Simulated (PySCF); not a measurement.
**C6H3F: runs on many settings**

Aim: see how C6H3F (`C#C/C=C(\F)C#C`) answers to the choice of functional, basis, grid and SCF options, and what happens with inputs that are wrong on purpose.

Programs: PySCF 2.14.0, with density-fitted response routines of our own. Each step states its level of theory. These are calculated values for one molecule in the gas phase, unless marked as measured. Atoms count from 0, in the outputs and in this text.

## Step 1: Starting geometry

10 atoms, charge 0, multiplicity 1; geometry from: GFN2-xTB.

Bonds of the start (Å): C0–C1 1.20, C1–C2 1.40, C2–C3 1.34, C3–F4 1.35, C3–C5 1.41, C5–C6 1.20, C0–H7 1.05, C2–H8 1.08, C6–H9 1.05.

## Step 2: Shielding tensors: B3LYP/def2-TZVP

Job settings and geometry (Å):

```
{"job": {"kind": "nmr", "xc": "B3LYP", "basis": "def2-TZVP", "pop": false, "scf": {"guess": "vsap"}}, "charge": 0, "multiplicity": 1}
C      3.008826     0.292269     0.025554
C      1.851957     0.233358    -0.294768
C      0.499229     0.160164    -0.660381
C     -0.488141    -0.138354     0.198438
F     -0.223600    -0.388032     1.499795
C     -1.850743    -0.216588    -0.155834
C     -3.020557    -0.289878    -0.420206
H      4.019954     0.344662     0.298466
H      0.249383     0.354018    -1.693527
H     -4.037426    -0.346965    -0.672905
```

Level: GIAO B3LYP/def2-TZVP NMR shielding, non-relativistic, gas phase.

On the command line:

```bash
$ OMP_NUM_THREADS=1 python probes_run.py task.json out
```

The driver reads the jobs from task.json and runs them one after another.

Output:

```text
final grid: 94968 points
cycle   1  E = -328.3230627538  dE =  1.188e+00  |g| = 2.493e+00  |ddm| = 8.680e+00
cycle   2  E = -314.6817492922  dE =  1.364e+01  |g| = 6.320e+00  |ddm| = 1.019e+01
cycle   3  E = -330.1505121245  dE = -1.547e+01  |g| = 6.270e-01  |ddm| = 5.423e+00
cycle   4  E = -330.1526965010  dE = -2.184e-03  |g| = 6.037e-01  |ddm| = 1.175e+00
cycle   5  E = -330.2450105041  dE = -9.231e-02  |g| = 1.754e-01  |ddm| = 7.204e-01
cycle   6  E = -330.2534465627  dE = -8.436e-03  |g| = 4.180e-02  |ddm| = 1.610e-01
cycle   7  E = -330.2536944282  dE = -2.479e-04  |g| = 2.747e-02  |ddm| = 4.852e-02
cycle   8  E = -330.2538747087  dE = -1.803e-04  |g| = 6.845e-03  |ddm| = 3.405e-02
cycle   9  E = -330.2538852060  dE = -1.050e-05  |g| = 2.088e-03  |ddm| = 6.431e-03
cycle  10  E = -330.2538862201  dE = -1.014e-06  |g| = 2.253e-04  |ddm| = 2.018e-03
cycle  11  E = -330.2538862310  dE = -1.095e-08  |g| = 1.260e-04  |ddm| = 4.304e-04
cycle  12  E = -330.2538862340  dE = -2.970e-09  |g| = 3.885e-05  |ddm| = 1.174e-04
cycle  13  E = -330.2538862342  dE = -2.544e-10  |g| = 8.587e-06  |ddm| = 4.600e-05
converged SCF energy = -330.2538862342

GIAO shielding tensors (ppm)
atom      isotropic    diamagn.    paramagn.     s11        s22        s33       span
  0 C       87.808     274.880    -187.072     35.954     48.841    178.630    142.676
  1 C      106.201     263.249    -157.048      4.595     18.461    295.547    290.952
  2 C       79.614     254.474    -174.860    -16.341    104.952    150.231    166.572
  3 C       21.450     243.498    -222.048    -79.606     61.246     82.709    162.314
  4 F      260.005     472.895    -212.891    164.179    264.793    351.042    186.864
  5 C      104.903     265.697    -160.794      9.266      9.414    296.030    286.765
  6 C       95.139     275.985    -180.846     37.226     51.621    196.571    159.345
  7 H       28.785      29.416      -0.631     25.640     25.933     34.782      9.143
  8 H       26.381      31.166      -4.786     23.093     25.916     30.133      7.040
  9 H       29.046      29.219      -0.173     25.640     25.822     35.677     10.038
```

It took 29 s on 1 thread of Arm Neoverse V2, shared host; peak memory 0.77 GiB.

The references, computed at this level on geometries of the same kind, shield at (ppm): ¹H TMS 32.10, ¹³C TMS 184.7, ¹⁹F CFCl3 167.6. Their shielding less the atom's gives the shift. The references are single molecules in the gas phase, so shifts against H2O, NH3, PH3, H3PO4 or CFCl3 are not on the usual liquid scales and can be off by tens of ppm.

```tsv
atoms	environment	σ (ppm)	δ (ppm)
C3	fully substituted alkene carbon	21.4	163.2
C2	alkene CH	79.6	105.1
C0	terminal alkyne carbon	87.8	96.9
C6	terminal alkyne carbon	95.1	89.5
C5	alkyne carbon	104.9	79.8
C1	alkyne carbon	106.2	78.5
H8	hydrogen on an alkene CH	26.38	5.72
H7	hydrogen on a terminal alkyne carbon	28.79	3.32
H9	hydrogen on a terminal alkyne carbon	29.05	3.06
F4	vinylic fluorine	260.0	-92.4
```

The fields below are evaluated on a grid from the run's orbitals.

Frontier orbitals at B3LYP/def2-TZVP, with the share of their density that lies nearest to each atom:

```tsv
orbital	energy (eV)	lies on
HOMO	-6.76	C0 23 %; C2, C3, C6 about 17 % each; C1 10 %
LUMO	-2.02	C2, C3 about 20 % each; C0, C6 about 15 % each; C5 8 %
```

ELF in a plane through or near 10 of the atoms.

Values, 10 rows by 14 columns:
```
0.00 0.00 0.00 0.00 0.00 0.00 0.00 0.00 0.00 0.00 0.00 0.00 0.00 0.00
0.00 0.00 0.00 0.00 0.00 0.00 0.00 0.02 0.00 0.00 0.00 0.00 0.00 0.00
0.00 0.00 0.00 0.00 0.00 0.00 0.31 0.66 0.19 0.00 0.00 0.00 0.00 0.00
0.00 0.00 0.08 0.20 0.37 0.05 0.65 0.38 0.08 0.36 0.40 0.05 0.00 0.00
0.00 0.00 0.97 0.96 0.73 0.68 0.08 0.22 0.85 0.73 0.65 0.77 0.08 0.00
0.00 0.01 0.96 0.96 0.31 0.86 0.31 0.77 0.73 0.65 0.24 1.00 0.64 0.00
0.00 0.00 0.11 0.41 0.78 0.56 0.73 0.82 0.10 0.73 0.54 0.81 0.09 0.00
0.00 0.00 0.00 0.06 0.27 0.03 0.92 0.99 0.01 0.11 0.07 0.01 0.00 0.00
0.00 0.00 0.00 0.00 0.00 0.00 0.04 0.07 0.00 0.00 0.00 0.00 0.00 0.00
0.00 0.00 0.00 0.00 0.00 0.00 0.00 0.00 0.00 0.00 0.00 0.00 0.00 0.00
```
The map spans 13.4 Å across and 8.7 Å up, centred on the molecule. Atoms in the plane (x, y in Å): C0 (-3.0, 0.0), C1 (-1.9, -0.2), C2 (-0.5, -0.5), C3 (0.5, 0.4), F4 (0.1, 1.7), C5 (1.9, 0.2), C6 (3.0, 0.0), H7 (-4.1, 0.2), H8 (-0.2, -1.6), H9 (4.1, -0.2).

log10 of the density (e/Å³) in the same plane.

Ten even steps from ' ' (-4.0) to '@' (2.0):
```
                                                        
                                                        
                        ..::::::..                      
                      ::--====--::....                  
            ........::--==++**++--::::......            
        ..::::::--::----++##%%##==--------::::..        
      ..::----======--==**##%%##++========----::..      
    ..::--==++++++++====++**##**++++++++++====--..      
    ..--==++********++++++**%%##**********++++==::..    
    ..--++**########********%%####@@####%%****++--..    
    ..--++****######@@########****######%%####++--..    
    ..::==++++******##**%%%%**++++**********++==--..    
      ..--====++++++******##**++==++++++++++==--::..    
      ..::----========++**##**==----======----::..      
        ..::::--------==++++++==::::------::::..        
            ....::::::::--==----............            
                    ....::::::..                        
                          ....                          
                                                        
                                                        
```
The map spans 13.4 Å across and 8.7 Å up, centred on the molecule. Atoms in the plane (x, y in Å): C0 (-3.0, 0.0), C1 (-1.9, -0.2), C2 (-0.5, -0.5), C3 (0.5, 0.4), F4 (0.1, 1.7), C5 (1.9, 0.2), C6 (3.0, 0.0), H7 (-4.1, 0.2), H8 (-0.2, -1.6), H9 (4.1, -0.2).

On the surface of density 0.002 e/bohr³ the electrostatic potential runs from -0.81 V near F4 to 1.83 V near H9.

## Step 3: Spin-spin couplings: PBE0/6-311+G(2d,p)

The job, as its differences from that of step 2:

```diff
@@ -1,2 +1,2 @@
-{"job": {"kind": "nmr", "xc": "B3LYP", "basis": "def2-TZVP", "pop": false, "scf": {"guess": "vsap"}}, "charge": 0, "multiplicity": 1}
+{"job": {"kind": "j", "xc": "PBE0", "basis": "6-311+G(2d,p)", "scf": {"aux": "def2-universal-jkfit"}}, "charge": 0, "multiplicity": 1}
 C      3.008826     0.292269     0.025554
```

With the program's defaults for keys left out, this is: PBE0/6-311+G(2d,p) indirect spin-spin coupling, non-relativistic, gas phase.

Output:

```text
final grid: 94968 points
cycle   1  E = -329.7601455429  dE =  1.180e+00  |g| = 5.901e-01  |ddm| = 5.399e+01
cycle   2  E = -329.6937262145  dE =  6.642e-02  |g| = 8.327e-01  |ddm| = 2.125e+00
cycle   3  E = -329.8246151719  dE = -1.309e-01  |g| = 1.679e-01  |ddm| = 9.982e-01
cycle   4  E = -329.8302836625  dE = -5.668e-03  |g| = 8.837e-02  |ddm| = 2.656e-01
cycle   5  E = -329.8320986018  dE = -1.815e-03  |g| = 2.294e-02  |ddm| = 6.393e-02
cycle   6  E = -329.8322200859  dE = -1.215e-04  |g| = 6.056e-03  |ddm| = 4.214e-02
cycle   7  E = -329.8322290671  dE = -8.981e-06  |g| = 2.221e-03  |ddm| = 8.273e-03
cycle   8  E = -329.8322301327  dE = -1.066e-06  |g| = 6.870e-04  |ddm| = 2.657e-03
cycle   9  E = -329.8322302305  dE = -9.780e-08  |g| = 2.223e-04  |ddm| = 7.388e-04
cycle  10  E = -329.8322302378  dE = -7.332e-09  |g| = 1.556e-04  |ddm| = 2.456e-04
cycle  11  E = -329.8322302435  dE = -5.700e-09  |g| = 9.801e-06  |ddm| = 1.265e-04
cycle  12  E = -329.8322302436  dE = -2.353e-11  |g| = 4.284e-06  |ddm| = 2.416e-05
converged SCF energy = -329.8322302436

Indirect spin-spin couplings (Hz)
  i      j    bonds     total        FC       PSO       DSO        SD
  0 C    1 C    1    198.926   191.830     6.996     0.101         -
  0 C    2 C    2     13.578    13.966    -0.247    -0.141         -
  0 C    3 C    3      2.767     4.266    -1.429    -0.070         -
  0 C    4 F    4     11.117     2.176     1.279    -0.113     7.774
  0 C    5 C    4     -0.981    -1.039     0.123    -0.064         -
  0 C    6 C    5      0.643     0.967    -0.265    -0.059         -
  0 C    7 H    1    237.629   239.022    -1.842     0.449         -
  0 C    8 H    3      4.931     4.493     0.914    -0.476         -
  0 C    9 H    6     -1.068    -0.967     0.100    -0.202         -
  1 C    2 C    1     95.622    98.067    -2.688     0.243         -
  1 C    3 C    2     -6.584    -6.911     0.313     0.014         -
  1 C    4 F    3     -6.837    -1.947    -1.798     0.092    -3.185
  1 C    5 C    3      8.959     8.893     0.121    -0.056         -
  1 C    6 C    4     -0.571    -0.640     0.132    -0.063         -
  1 C    7 H    2     47.376    43.032     5.534    -1.190         -
  1 C    8 H    2     -5.813    -5.389    -0.181    -0.243         -
  1 C    9 H    5      1.571     1.579     0.211    -0.219         -
  2 C    3 C    1     94.914   102.371    -7.747     0.290         -
  2 C    4 F    2     17.730    26.321   -22.037    -0.200    13.646
  2 C    5 C    2      9.325     9.255     0.074    -0.004         -
  2 C    6 C    3      3.687     3.732     0.031    -0.076         -
  2 C    7 H    3      5.831     5.972     0.348    -0.488         -
  2 C    8 H    1    155.909   154.610     0.358     0.942         -
  2 C    9 H    4     -3.052    -2.908     0.146    -0.290         -
  3 C    4 F    1   -319.944  -306.144   -11.074     0.912    -3.637
  3 C    5 C    1    118.686   121.079    -2.699     0.306         -
  3 C    6 C    2     16.851    16.677     0.289    -0.115         -
  3 C    7 H    4     -5.147    -4.604    -0.253    -0.290         -
  3 C    8 H    2      3.438     4.719    -1.074    -0.206         -
  3 C    9 H    3      6.052     6.173     0.310    -0.431         -
  4 F    5 C    2     33.737    35.250    -4.358    -0.052     2.897
  4 F    6 C    3     -1.909     5.598    -0.742    -0.325    -6.440
  4 F    7 H    5     -3.144    -2.884     0.381    -0.686     0.045
  4 F    8 H    3     13.599    18.742    -3.567    -2.296     0.720
  4 F    9 H    4     -4.025    -4.191     0.903    -1.250     0.514
  5 C    6 C    1    200.328   192.897     7.325     0.106         -
  5 C    7 H    5      2.171     2.181     0.217    -0.227         -
  5 C    8 H    3      5.084     5.027    -0.068     0.125         -
  5 C    9 H    2     47.351    42.924     5.602    -1.176         -
  6 C    7 H    6     -1.034    -0.943     0.113    -0.204         -
  6 C    8 H    4     -1.170    -1.092     0.062    -0.140         -
  6 C    9 H    1    239.810   241.318    -1.945     0.438         -
  7 H    8 H    4     -4.548    -4.412     1.488    -1.624         -
  7 H    9 H    7      0.948     1.073     0.573    -0.698         -
  8 H    9 H    5      1.182     1.338     0.601    -0.757         -
```

Run time: 25 s. Hardware: 1 thread of Arm Neoverse V2, shared host; peak memory 0.88 GiB.

The basis is not made for couplings: without tight functions at the nuclei these values are rough.

A choice of the couplings up to four bonds, sorted by the number of bonds; isotopes 13C, 19F, 1H:

```tsv
pair	bonds	J (Hz)	Fermi contact (Hz)	dihedral (°)
C3–F4	1	-319.9	-306.1	–
C6–H9	1	239.8	241.3	–
C0–H7	1	237.6	239.0	–
C5–C6	1	200.3	192.9	–
C0–C1	1	198.9	191.8	–
C2–H8	1	155.9	154.6	–
C3–C5	1	118.7	121.1	–
C1–C2	1	95.6	98.1	–
C2–C3	1	94.9	102.4	–
C1–H7	2	47.4	43.0	–
C5–H9	2	47.4	42.9	–
F4–C5	2	33.7	35.2	–
C2–F4	2	17.7	26.3	–
C3–C6	2	16.9	16.7	–
C0–C2	2	13.6	14.0	–
C2–C5	2	9.3	9.3	–
C1–C3	2	-6.6	-6.9	–
C1–H8	2	-5.8	-5.4	–
F4–H8	3	13.6	18.7	-180
C1–C5	3	9.0	8.9	-180
C1–F4	3	-6.8	-1.9	0
C3–H9	3	6.1	6.2	–
C2–H7	3	5.8	6.0	–
C5–H8	3	5.1	5.0	0
C0–H8	3	4.9	4.5	–
C2–C6	3	3.7	3.7	–
C0–C3	3	2.8	4.3	–
C0–F4	4	11.1	2.2	–
C3–H7	4	-5.1	-4.6	–
H7–H8	4	-4.5	-4.4	–
F4–H9	4	-4.0	-4.2	–
C2–H9	4	-3.1	-2.9	–
C6–H8	4	-1.2	-1.1	–
```

The spin-dipole term was solved for some atoms only; pairs without it lack that part.

Joined with the shifts from before (B3LYP/def2-TZVP, unscaled), the couplings predict the line list below for 400 MHz.

¹H NMR δ 5.72 (ddd, J = 13.6, 4.5, 1.2 Hz, 1H), 3.32 (dd, J = 4.5, 3.1 Hz, 1H), 3.06 (dd, J = 4.0, 1.2 Hz, 1H).

(Part 1 of 2 ends here.)
